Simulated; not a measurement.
**Alloy of SnO2 and TiO2 (21 of 24 Sn sites exchanged), 72 atoms**

Wanted: the relaxed alloy cell and its gap (PBEsol and r²SCAN).

All numbers are computed with an electronic-structure code (PAW, plane waves).

## Step 1: The starting cell

72 atoms (21 Ti, 3 Sn, 48 O); a = 9.225 Å, b = 9.225 Å, c = 8.915 Å, α = 90.00°, β = 90.00°, γ = 90.00°. All atoms were shaken off their sites by about 0.02 Å along each axis.

The runs, in order: (2) PBEsol cell relaxation at the single k point (¼, ¼, ¼), on 1 × NVIDIA GB300 Max-Q with 8 threads of Arm Neoverse-V2; (3) r²SCAN single point at the single k point (¼, ¼, ¼), on 1 × NVIDIA GB300 Max-Q with 8 threads of Arm Neoverse-V2.

## Step 2: Relaxing cell and atoms with PBEsol

Input file in.yaml:

```yaml
crystal:
  lattice:
    - [9.225460, 0.000000, 0.000000]
    - [0.000000, 9.225460, 0.000000]
    - [0.000000, 0.000000, 8.914975]
  atoms:
    - { symbol: Ti, position: [0.997932, 0.998859, 0.997821] }
    - { symbol: Ti, position: [0.999611, 0.995276, 0.332501] }
    - { symbol: Ti, position: [0.004343, 0.001567, 0.667623] }
    - { symbol: Ti, position: [0.999380, 0.502148, 0.002020] }
    - { symbol: Ti, position: [0.999637, 0.496169, 0.330893] }
    - { symbol: Ti, position: [0.995871, 0.504360, 0.666844] }
    - { symbol: Ti, position: [0.499998, 0.005005, 0.995315] }
    - { symbol: Ti, position: [0.502223, 0.996738, 0.330327] }
    - { symbol: Ti, position: [0.499928, 0.999551, 0.670132] }
    - { symbol: Ti, position: [0.503375, 0.503985, 0.002897] }
    - { symbol: Ti, position: [0.502528, 0.494624, 0.333108] }
    - { symbol: Ti, position: [0.504033, 0.503085, 0.666457] }
    - { symbol: Ti, position: [0.249543, 0.744214, 0.166474] }
    - { symbol: Ti, position: [0.245980, 0.749239, 0.501110] }
    - { symbol: Ti, position: [0.249926, 0.753222, 0.833694] }
    - { symbol: Ti, position: [0.750801, 0.251895, 0.163582] }
    - { symbol: Ti, position: [0.749383, 0.252101, 0.501385] }
    - { symbol: Ti, position: [0.751329, 0.252044, 0.834431] }
    - { symbol: Ti, position: [0.749215, 0.745198, 0.168164] }
    - { symbol: Ti, position: [0.747446, 0.746362, 0.499644] }
    - { symbol: Ti, position: [0.749878, 0.749975, 0.830682] }
    - { symbol: Sn, position: [0.247937, 0.248916, 0.162093] }
    - { symbol: Sn, position: [0.251686, 0.250814, 0.501304] }
    - { symbol: Sn, position: [0.246019, 0.249351, 0.831748] }
    - { symbol: O, position: [0.150212, 0.150339, 0.997215] }
    - { symbol: O, position: [0.151633, 0.149308, 0.330347] }
    - { symbol: O, position: [0.153496, 0.150387, 0.665878] }
    - { symbol: O, position: [0.152896, 0.651040, 0.004150] }
    - { symbol: O, position: [0.155442, 0.652856, 0.336012] }
    - { symbol: O, position: [0.154198, 0.656142, 0.667108] }
    - { symbol: O, position: [0.651986, 0.152627, 0.997952] }
    - { symbol: O, position: [0.650477, 0.152940, 0.333769] }
    - { symbol: O, position: [0.652746, 0.152146, 0.664611] }
    - { symbol: O, position: [0.652160, 0.650231, 0.002694] }
    - { symbol: O, position: [0.652246, 0.654128, 0.330913] }
    - { symbol: O, position: [0.656294, 0.651106, 0.665589] }
    - { symbol: O, position: [0.346771, 0.347492, 0.997861] }
    - { symbol: O, position: [0.348422, 0.348883, 0.333090] }
    - { symbol: O, position: [0.351568, 0.350022, 0.662100] }
    - { symbol: O, position: [0.347649, 0.848595, 0.001332] }
    - { symbol: O, position: [0.346557, 0.849722, 0.329708] }
    - { symbol: O, position: [0.349685, 0.846062, 0.665443] }
    - { symbol: O, position: [0.846465, 0.344299, 0.999707] }
    - { symbol: O, position: [0.848123, 0.348425, 0.333565] }
    - { symbol: O, position: [0.847219, 0.346649, 0.671931] }
    - { symbol: O, position: [0.849096, 0.849398, 0.000781] }
    - { symbol: O, position: [0.849288, 0.849051, 0.332409] }
    - { symbol: O, position: [0.848340, 0.840560, 0.664271] }
    - { symbol: O, position: [0.095783, 0.402524, 0.166134] }
    - { symbol: O, position: [0.097748, 0.399154, 0.495920] }
    - { symbol: O, position: [0.098444, 0.399135, 0.834143] }
    - { symbol: O, position: [0.097026, 0.907431, 0.167199] }
    - { symbol: O, position: [0.096566, 0.901214, 0.498220] }
    - { symbol: O, position: [0.095641, 0.901028, 0.835125] }
    - { symbol: O, position: [0.596993, 0.401114, 0.167478] }
    - { symbol: O, position: [0.596577, 0.405536, 0.508521] }
    - { symbol: O, position: [0.597699, 0.401870, 0.831225] }
    - { symbol: O, position: [0.595920, 0.904986, 0.165256] }
    - { symbol: O, position: [0.603322, 0.900217, 0.497830] }
    - { symbol: O, position: [0.597627, 0.904697, 0.835479] }
    - { symbol: O, position: [0.405912, 0.096285, 0.168170] }
    - { symbol: O, position: [0.400824, 0.097636, 0.496793] }
    - { symbol: O, position: [0.401920, 0.098532, 0.830456] }
    - { symbol: O, position: [0.402718, 0.599003, 0.169002] }
    - { symbol: O, position: [0.399374, 0.599839, 0.500213] }
    - { symbol: O, position: [0.402972, 0.595882, 0.829772] }
    - { symbol: O, position: [0.903418, 0.094993, 0.165004] }
    - { symbol: O, position: [0.902298, 0.095611, 0.497729] }
    - { symbol: O, position: [0.901642, 0.096905, 0.832105] }
    - { symbol: O, position: [0.899216, 0.597757, 0.163544] }
    - { symbol: O, position: [0.902262, 0.593628, 0.502299] }
    - { symbol: O, position: [0.901592, 0.596340, 0.831004] }
  symmetry: { detect: false }
kpoints:
  mp_grid: { grid: [1, 1, 1], shift: [0.25, 0.25, 0.25] }
hamiltonian:
  xc: pbesol
scf:
  occupations: { method: fermi_dirac, width: 0.01 }
relax:
  f_tol: 0.03
  max_steps: 80
  escape_saddle: false
  adjacent_minimum: "off"
  cell: { fix: [alpha, beta, gamma] }
output:
  forces: true
  eigenvalues: true
  populations: true
```

Run with:

```
dft run in.yaml --threads 8 --pin off --max-ram 118750MiB --runs-dir r --events-out ev --progress --plain --backend cuda --devices 0,
```

From the report of the run (the log itself wasn't saved):

```tsv
item	value
plane waves	14929
k points	1
bands	363
electrons	582
SCF iterations of the last step	6
free energy (eV)	-96809.7086
E at zero smearing (eV)	-96809.7086
Fermi energy (eV)	10.036
largest force (eV/Å)	0.032 on atom 23
pressure (GPa)	0.03
```

Run time: 13 s. Hardware: 1 × NVIDIA GB300 Max-Q with 8 threads of Arm Neoverse-V2, shared host; peak host memory 1.8 GiB.

The walk (solves on a freshly chosen basis count as rows, and their energies jump a little):

```tsv
accepted step	energy change (eV)	largest force component (eV/Å)	SCF cycles	pressure (GPa)
1	0.000	2.341	11	1.45
2	-1.563	0.634	8	-0.14
3	-1.790	0.082	14	0.17
4	-1.794	0.167	13	0.10
5	-1.800	0.027	8	0.03
6	-1.800	0.039	10	-0.04
7	-1.801	0.029	7	-0.01
8	-1.810	0.029	6	0.03
```

Largest shifts, less the median shift:

```tsv
atom	shift (Å)	dx	dy	dz
Ti3	0.146	-0.133	0.013	-0.059
O50	0.108	-0.055	0.086	0.037
O51	0.108	-0.060	0.089	-0.010
Ti2	0.106	0.060	-0.077	-0.040
Ti13	0.104	0.098	0.032	-0.016
Ti12	0.103	-0.068	0.077	-0.010
O37	0.101	0.075	0.065	0.019
Ti11	0.100	0.100	-0.001	-0.008
```

|  | before | after | change |
| --- | --- | --- | --- |
| a (Å) | 9.225 | 9.241 | +0.17 % |
| b (Å) | 9.225 | 9.241 | +0.17 % |
| c (Å) | 8.915 | 8.918 | +0.04 % |
| volume (Å³/atom) | 10.538 | 10.577 | +0.37 % |

Bonds in the relaxed cell, counted within a distance cut:

```tsv
pair	count	mean (Å)	spread (Å)	least	most
O–Sn	18	2.036	0.025	2.018	2.072
O–Ti	126	1.961	0.047	1.853	2.094
```

Spacing of the frontier levels at the single k point (¼, ¼, ¼): 2.20 eV (8.933 to 11.138 eV).

## Step 3: r²SCAN single point

Input file in.yaml:

```yaml
crystal:
  lattice:
    - [9.241030, 0.000000, 0.000000]
    - [0.000000, 9.240894, 0.000000]
    - [0.000000, 0.000000, 8.918173]
  atoms:
    - { symbol: Ti, position: [0.993673, 0.998264, 0.994559] }
    - { symbol: Ti, position: [0.005876, 0.986740, 0.328190] }
    - { symbol: Ti, position: [0.989737, 0.002767, 0.661219] }
    - { symbol: Ti, position: [0.001134, 0.508019, 0.999288] }
    - { symbol: Ti, position: [0.993571, 0.500911, 0.332181] }
    - { symbol: Ti, position: [0.992100, 0.498478, 0.665586] }
    - { symbol: Ti, position: [0.507847, 0.000213, 0.998640] }
    - { symbol: Ti, position: [0.501012, 0.993931, 0.332324] }
    - { symbol: Ti, position: [0.499824, 0.991591, 0.665782] }
    - { symbol: Ti, position: [0.502443, 0.505355, 0.999297] }
    - { symbol: Ti, position: [0.513117, 0.494377, 0.332373] }
    - { symbol: Ti, position: [0.496451, 0.511255, 0.665484] }
    - { symbol: Ti, position: [0.259870, 0.747490, 0.164891] }
    - { symbol: Ti, position: [0.244804, 0.742180, 0.498311] }
    - { symbol: Ti, position: [0.244385, 0.757692, 0.831720] }
    - { symbol: Ti, position: [0.759648, 0.247013, 0.165507] }
    - { symbol: Ti, position: [0.744507, 0.242387, 0.499213] }
    - { symbol: Ti, position: [0.743816, 0.258443, 0.832959] }
    - { symbol: Ti, position: [0.749770, 0.750294, 0.165833] }
    - { symbol: Ti, position: [0.750345, 0.750006, 0.498781] }
    - { symbol: Ti, position: [0.750701, 0.749361, 0.832061] }
    - { symbol: Sn, position: [0.250137, 0.249727, 0.166881] }
    - { symbol: Sn, position: [0.250434, 0.249980, 0.500201] }
    - { symbol: Sn, position: [0.250080, 0.249838, 0.833554] }
    - { symbol: O, position: [0.145339, 0.145579, 0.000099] }
    - { symbol: O, position: [0.145752, 0.145262, 0.333507] }
    - { symbol: O, position: [0.145651, 0.145347, 0.666675] }
    - { symbol: O, position: [0.152528, 0.652998, 0.999906] }
    - { symbol: O, position: [0.152617, 0.652531, 0.333305] }
    - { symbol: O, position: [0.152390, 0.653586, 0.666652] }
    - { symbol: O, position: [0.653341, 0.152149, 0.000010] }
    - { symbol: O, position: [0.653424, 0.151836, 0.333245] }
    - { symbol: O, position: [0.652799, 0.152764, 0.666627] }
    - { symbol: O, position: [0.653941, 0.653826, 0.999922] }
    - { symbol: O, position: [0.653901, 0.653613, 0.333048] }
    - { symbol: O, position: [0.653752, 0.653716, 0.666724] }
    - { symbol: O, position: [0.354632, 0.354408, 0.000187] }
    - { symbol: O, position: [0.355013, 0.354178, 0.333368] }
    - { symbol: O, position: [0.354825, 0.354311, 0.666948] }
    - { symbol: O, position: [0.348341, 0.846273, 0.000016] }
    - { symbol: O, position: [0.348300, 0.846216, 0.333098] }
    - { symbol: O, position: [0.347837, 0.847206, 0.667067] }
    - { symbol: O, position: [0.847181, 0.346976, 0.999872] }
    - { symbol: O, position: [0.847196, 0.347498, 0.332997] }
    - { symbol: O, position: [0.846428, 0.348323, 0.667092] }
    - { symbol: O, position: [0.846382, 0.846425, 0.000042] }
    - { symbol: O, position: [0.846674, 0.845844, 0.333355] }
    - { symbol: O, position: [0.846502, 0.845981, 0.666516] }
    - { symbol: O, position: [0.091833, 0.408402, 0.166600] }
    - { symbol: O, position: [0.091575, 0.408257, 0.500255] }
    - { symbol: O, position: [0.091672, 0.408553, 0.833149] }
    - { symbol: O, position: [0.095948, 0.899380, 0.166133] }
    - { symbol: O, position: [0.094977, 0.899884, 0.500101] }
    - { symbol: O, position: [0.095883, 0.900036, 0.834328] }
    - { symbol: O, position: [0.600389, 0.405033, 0.166287] }
    - { symbol: O, position: [0.599996, 0.404703, 0.500172] }
    - { symbol: O, position: [0.599855, 0.404591, 0.834034] }
    - { symbol: O, position: [0.600205, 0.900211, 0.166664] }
    - { symbol: O, position: [0.599700, 0.899845, 0.500231] }
    - { symbol: O, position: [0.600089, 0.900312, 0.833304] }
    - { symbol: O, position: [0.408732, 0.091212, 0.166727] }
    - { symbol: O, position: [0.408364, 0.090909, 0.499742] }
    - { symbol: O, position: [0.408658, 0.091438, 0.833655] }
    - { symbol: O, position: [0.405124, 0.599388, 0.166404] }
    - { symbol: O, position: [0.404427, 0.599823, 0.500406] }
    - { symbol: O, position: [0.405495, 0.599516, 0.833573] }
    - { symbol: O, position: [0.900735, 0.094917, 0.166838] }
    - { symbol: O, position: [0.899409, 0.095771, 0.500537] }
    - { symbol: O, position: [0.900267, 0.094464, 0.832980] }
    - { symbol: O, position: [0.900585, 0.599591, 0.166690] }
    - { symbol: O, position: [0.900070, 0.599193, 0.499799] }
    - { symbol: O, position: [0.900448, 0.599835, 0.833582] }
  symmetry: { detect: false }
kpoints:
  mp_grid: { grid: [1, 1, 1], shift: [0.25, 0.25, 0.25] }
hamiltonian:
  xc: r2scan
scf:
  occupations: { method: fermi_dirac, width: 0.01 }
output:
  forces: true
  eigenvalues: true
  populations: true
  eigenstates: { kpoints: [[0.25, 0.25, 0.25]], e_range: [-6.0, 6.0], localisation: true }
```

Run with:

```
dft run in.yaml --threads 8 --pin off --max-ram 118750MiB --runs-dir r --events-out ev --progress --plain --backend cuda --devices 0,
```

What it wrote:

```text
Pseudopotentials: kind: paw
Functional definition: r2SCAN
  parameter k0 = 0.174
  parameter k1 = 0.065
  parameter a1 = 4.9479
  exchange = r2scan_x(k0 = k0, k1 = k1, a1 = a1)
  correlation = r2scan_c
Crystal: 72 atoms, lattice volume = 761.571 Å³
Basis set: ecut = 500 eV, 19365 PW (Γ), exchange–correlation on 288×288×288 points (64 copies of the dense FFT grid, shifted against one another)
Bands: 363, of which v1, the nominal top of the filled ones, is band 291 counted from 1 (290 counted from 0)
Symmetry: 1 space group operations
k-points: 1
Non-local potential: Ti, projectors of the file, l = 0: 3, l = 1: 2, l = 2: 3, l = 3: 1
Non-local potential: Sn, projectors of the file, l = 0: 2, l = 1: 2, l = 2: 2, l = 3: 2
Non-local potential: O, projectors of the file, l = 0: 2, l = 1: 2, l = 2: 1
PAW form: soft (Blöchl's): semilocal exchange-correlation on the pseudo side does not see the compensation charge
PAW frozen core: Ti, regenerated for the run's functional (the file was generated under x = pbe(κ = 0.804, μ = 0.2195149727645171), c = pbe(β = 0.06672455060314922))
PAW frozen core: Sn, regenerated for the run's functional (the file was generated under x = pbe(κ = 0.804, μ = 0.2195149727645171), c = pbe(β = 0.06672455060314922))
PAW frozen core: O, regenerated for the run's functional (the file was generated under x = pbe(κ = 0.804, μ = 0.2195149727645171), c = pbe(β = 0.06672455060314922))
PAW one-centre angular grid: Ti, 590 points (default); XC on 160 Gauss nodes
PAW one-centre angular grid: Sn, 590 points (default); XC on 249 of its mesh's 2787 points in the sphere
PAW one-centre angular grid: O, 302 points (default); XC on 160 Gauss nodes
Initial density: superposition of atomic densities (neutral atoms: chi_scale 0, normalization atom), corrected by the library's trained network
Initial wavefunctions: pseudopotential atomic-orbital guess
Functional: x = r2scan, c = r2scan; τ floored in thin density (d = 2e-4 eV/Å³)
SCF iter   1: F=—  HF=-98099.625302 eV  |F-HF|=—  |Δ(HF+E_count)|=         —  Δρ=2.57e-2  dr2=5.93e0  dr2_τ=4.51e0  ethr=1.77e-3  ⟨swp⟩=5.0  Hψ=1322  notcnv=0  defer=27
preconditioner: auto → Resta (q_TF=auto, 2.609 Å⁻¹)  ε∞=6.3  [insulator: Δε(μ)=3.085 eV  Ē_g=11.889 eV  σ=0.010 eV  W_gap=1.00  n_scr=250 (ndim 8)  ℏωp=27.4 eV  f_vac=0.020  D(μ)=0.00/eV (n_scr^D=0)  ε∞_Penn≈6.3]
SCF iter   2: F=—  HF=-98100.033570 eV  |F-HF|=—  |Δ(HF+E_count)|=   4.08e-1  Δρ=1.19e-2  dr2=5.54e-1  dr2_τ=3.05e-1  ethr=1.02e-3  ⟨swp⟩=3.0  Hψ=714  notcnv=0  defer=67
SCF iter   3: F=—  HF=-98099.971050 eV  |F-HF|=—  |Δ(HF+E_count)|=   6.25e-2  Δρ=4.08e-3  dr2=7.84e-2  dr2_τ=6.42e-3  ethr=9.52e-5  ⟨swp⟩=3.0  Hψ=492  notcnv=0  defer=67
[... 5 lines left out ...]
SCF iter   9: F=—  HF=-98099.969358 eV  |F-HF|=—  |Δ(HF+E_count)|=   4.34e-8  Δρ=1.07e-5  dr2=9.04e-7  dr2_τ=1.05e-7  ethr=1.12e-9  ⟨swp⟩=2.0  Hψ=488  notcnv=0  defer=67
SCF iter  10: F=—  HF=-98099.969358 eV  |F-HF|=—  |Δ(HF+E_count)|=   2.16e-8  Δρ=4.12e-6  dr2=1.13e-7  dr2_τ=1.73e-8  ethr=1.55e-10  ⟨swp⟩=2.0  Hψ=488  notcnv=0  defer=67
SCF iter  11: F=-98099.969358 eV  HF=-98099.969358 eV  |F-HF|=3.29e-9  |Δ(HF+E_count)|=   2.65e-8  Δρ=1.54e-6  dr2=1.58e-8  dr2_τ=1.79e-9  ethr=1.72e-11  ⟨swp⟩=11.0  Hψ=1506  notcnv=0
SCF 1 converged in 11 iterations: F = -98099.969358 eV  dr2 = 1.58e-8
NSCF: frozen V_eff on 1 k-points
SCF converged after 11 iterations
Free energy (F): -98099.969358 eV
Harris-Foulkes:  -98099.969358 eV  (|F-HF|=3.29e-9)
Internal energy: -98099.969358 eV  (E = F + TS)
E sigma→0 (E₀):  -98099.969358 eV
Fermi energy:    10.006315 eV
--- Per-component energies (eV) ---
  E_band       = -4848.401242
  E_kinetic    = 14774.615291
  E_local      = -36658.180393  (includes V_loc(G=0)·N_el)
  E_nonlocal   = 2212.939087
  E_hartree    = 14553.337441
  E_xc         = -6627.223104
  E_vxc        = -8217.096090  (∫ρ·V_xc dr)
  E_paw        = -42327.779977  (= ΣΔE_a)
  E_vpaw       = -6605.360841  (= ΣTr[D̂ρ^β])
  E_aug_tail   = 0.054910  (compensation charges beyond the density's cutoff)
[... 32 lines left out ...]
  atom  26  O      0.17310052     0.16667792     0.00677534
  atom  27  O      0.17305638     0.17426626     0.00741808
  atom  28  O     -0.01272380    -0.02160323    -0.01250120
  atom  29  O     -0.01123906    -0.01938991     0.00262016
  atom  30  O     -0.01679434    -0.02990067     0.00358336
  atom  31  O     -0.01601386    -0.01626088    -0.00113467
  atom  32  O     -0.02759043    -0.01944397    -0.00208271
  atom  33  O     -0.02188087    -0.02216200    -0.00067933
  atom  34  O     -0.02275771    -0.03044647    -0.00942287
  atom  35  O     -0.00981490    -0.01797406     0.00337135
  atom  36  O     -0.01634382    -0.01521321    -0.00292588
  atom  37  O     -0.16727794    -0.17089595     0.00818255
  atom  38  O     -0.18010087    -0.17735911     0.00748157
  atom  39  O     -0.17757591    -0.17052642     0.00800466
  atom  40  O      0.01688193     0.02167796    -0.01008739
  atom  41  O      0.02009168     0.02203763    -0.00372321
  atom  42  O      0.00847019     0.00631992     0.00230449
  atom  43  O      0.02723609     0.02490920     0.00579911
  atom  44  O      0.01738869     0.01361132    -0.00379597
  atom  45  O      0.02233900     0.01449605    -0.00033650
  atom  46  O      0.01989624     0.01435293    -0.01105384
  atom  47  O      0.02597511     0.02514321    -0.00696586
  atom  48  O      0.02177820     0.02644107    -0.00843333
  atom  49  O      0.13574753    -0.14091843    -0.00764774
  atom  50  O      0.14200437    -0.14401319    -0.00175627
  atom  51  O      0.13889557    -0.14055561    -0.00383719
  atom  52  O      0.02346663    -0.02388729    -0.00868253
  atom  53  O      0.02154861    -0.02846494    -0.01671477
  atom  54  O      0.00016552    -0.01088658    -0.01766597
  atom  55  O      0.05371080    -0.05016364    -0.00784937
  atom  56  O      0.03477219    -0.03599215    -0.00431711
  atom  57  O      0.01890648    -0.00384374    -0.00291975
  atom  58  O      0.01928744    -0.01974486    -0.00229974
  atom  59  O      0.02787182    -0.02187980    -0.00886633
  atom  60  O      0.02478528    -0.02258797    -0.01243035
  atom  61  O     -0.14092795     0.14296855    -0.00324507
  atom  62  O     -0.12933797     0.14120505    -0.00424526
  atom  63  O     -0.13578343     0.13475690    -0.01080880
  atom  64  O     -0.00434519     0.01757133    -0.01095208
  atom  65  O     -0.02329171     0.03017936    -0.00169747
  atom  66  O     -0.04349682     0.05190059     0.00571959
  atom  67  O     -0.00237941    -0.00365928    -0.01808017
  atom  68  O     -0.01047513    -0.00114146    -0.00511445
  atom  69  O     -0.02087247     0.01440452    -0.00616629
  atom  70  O     -0.02505310     0.02815849    -0.01031138
  atom  71  O     -0.02416276     0.02611290    -0.00259365
  atom  72  O     -0.01620691     0.01799353    -0.00524860
  max |Σ_I F_I| component: 2.68e-4 eV/Å
--- Band table (eV) ---
[... 1 line left out ...]
--- Löwdin populations: 72 sites ---
  site symbol       q [e]
     0     Ti     10.5356
     1     Ti     10.5436
     2     Ti     10.5400
     3     Ti     10.5326
     4     Ti     10.5328
     5     Ti     10.5330
     6     Ti     10.5329
     7     Ti     10.5320
     8     Ti     10.5333
     9     Ti     10.5328
    10     Ti     10.5420
    11     Ti     10.5392
    12     Ti     10.5385
    13     Ti     10.5399
    14     Ti     10.5378
    15     Ti     10.5381
    16     Ti     10.5397
    17     Ti     10.5383
    18     Ti     10.5412
    19     Ti     10.5411
    20     Ti     10.5410
    21     Sn     12.1723
    22     Sn     12.1725
    23     Sn     12.1723
    24      O      6.8020
    25      O      6.8030
    26      O      6.8024
    27      O      6.6887
    28      O      6.6894
    29      O      6.6899
    30      O      6.6898
    31      O      6.6894
    32      O      6.6904
    33      O      6.6876
    34      O      6.6890
    35      O      6.6892
    36      O      6.8014
    37      O      6.8019
    38      O      6.8018
    39      O      6.6914
    40      O      6.6914
    41      O      6.6899
    42      O      6.6917
    43      O      6.6923
    44      O      6.6887
    45      O      6.6890
    46      O      6.6877
    47      O      6.6876
    48      O      6.7317
    49      O      6.7315
    50      O      6.7307
    51      O      6.6879
    52      O      6.6960
    53      O      6.6876
    54      O      6.6902
    55      O      6.6938
    56      O      6.6891
    57      O      6.6888
    58      O      6.6885
    59      O      6.6874
    60      O      6.7302
    61      O      6.7316
    62      O      6.7322
    63      O      6.6912
    64      O      6.6906
    65      O      6.6912
    66      O      6.6932
    67      O      6.6856
    68      O      6.6910
    69      O      6.6872
    70      O      6.6887
    71      O      6.6893
  spilling = 0.003723 (of n_electrons = 582.000000)
```

Wall time 4.7 s (1 × NVIDIA GB300 Max-Q with 8 threads of Arm Neoverse-V2, shared host); peak host memory 3 GiB.

At the single k point (¼, ¼, ¼) the filled levels end at 8.706 eV and the empty ones begin at 11.306 eV, a spacing of 2.60 eV.

Frontier states and how far they spread:

```tsv
level (eV)	spin	filling	atoms sharing it	main element	its share	largest atom
0.00	both	2.00	49.4	O	0.97	–
2.60	both	0.00	20.8	Ti	0.83	–
2.70	both	0.00	28.9	Ti	0.81	–
2.73	both	0.00	21.1	Ti	0.78	–
2.79	both	0.00	25.1	Ti	0.82	–
2.85	both	0.00	23.7	Ti	0.85	–
2.90	both	0.00	26.3	Ti	0.82	–
2.93	both	0.00	19.6	Ti	0.80	Ti20 (0.12)
```


## Step 4: Summary of results

| level | time | top filled to lowest empty (eV) |
| --- | --- | --- |
| PBEsol, relaxation | 13 s (GPU) | 2.20 |
| r²SCAN | 4.7 s (GPU) | 2.60 |

| quantity | value |
| --- | --- |
| relaxation | 8 recorded steps, 1.81 eV gained |
| largest shift | 0.15 Å (Ti3) |
| relaxed cell | a = 9.241 Å, b = 9.241 Å, c = 8.918 Å, α = 90.00°, β = 90.00°, γ = 90.00° |
| mean bonds | O–Sn 2.036, O–Ti 1.961 Å |

Relaxation gains 1.81 eV, with shifts up to 0.15 Å (Ti3), while the volume changes by +0.4 %. The mean lengths of the listed bonds run from O–Ti 1.96 Å to O–Sn 2.04 Å. With one k point the spacing samples only the states that fold onto it, so it can exceed the gap over the zone.
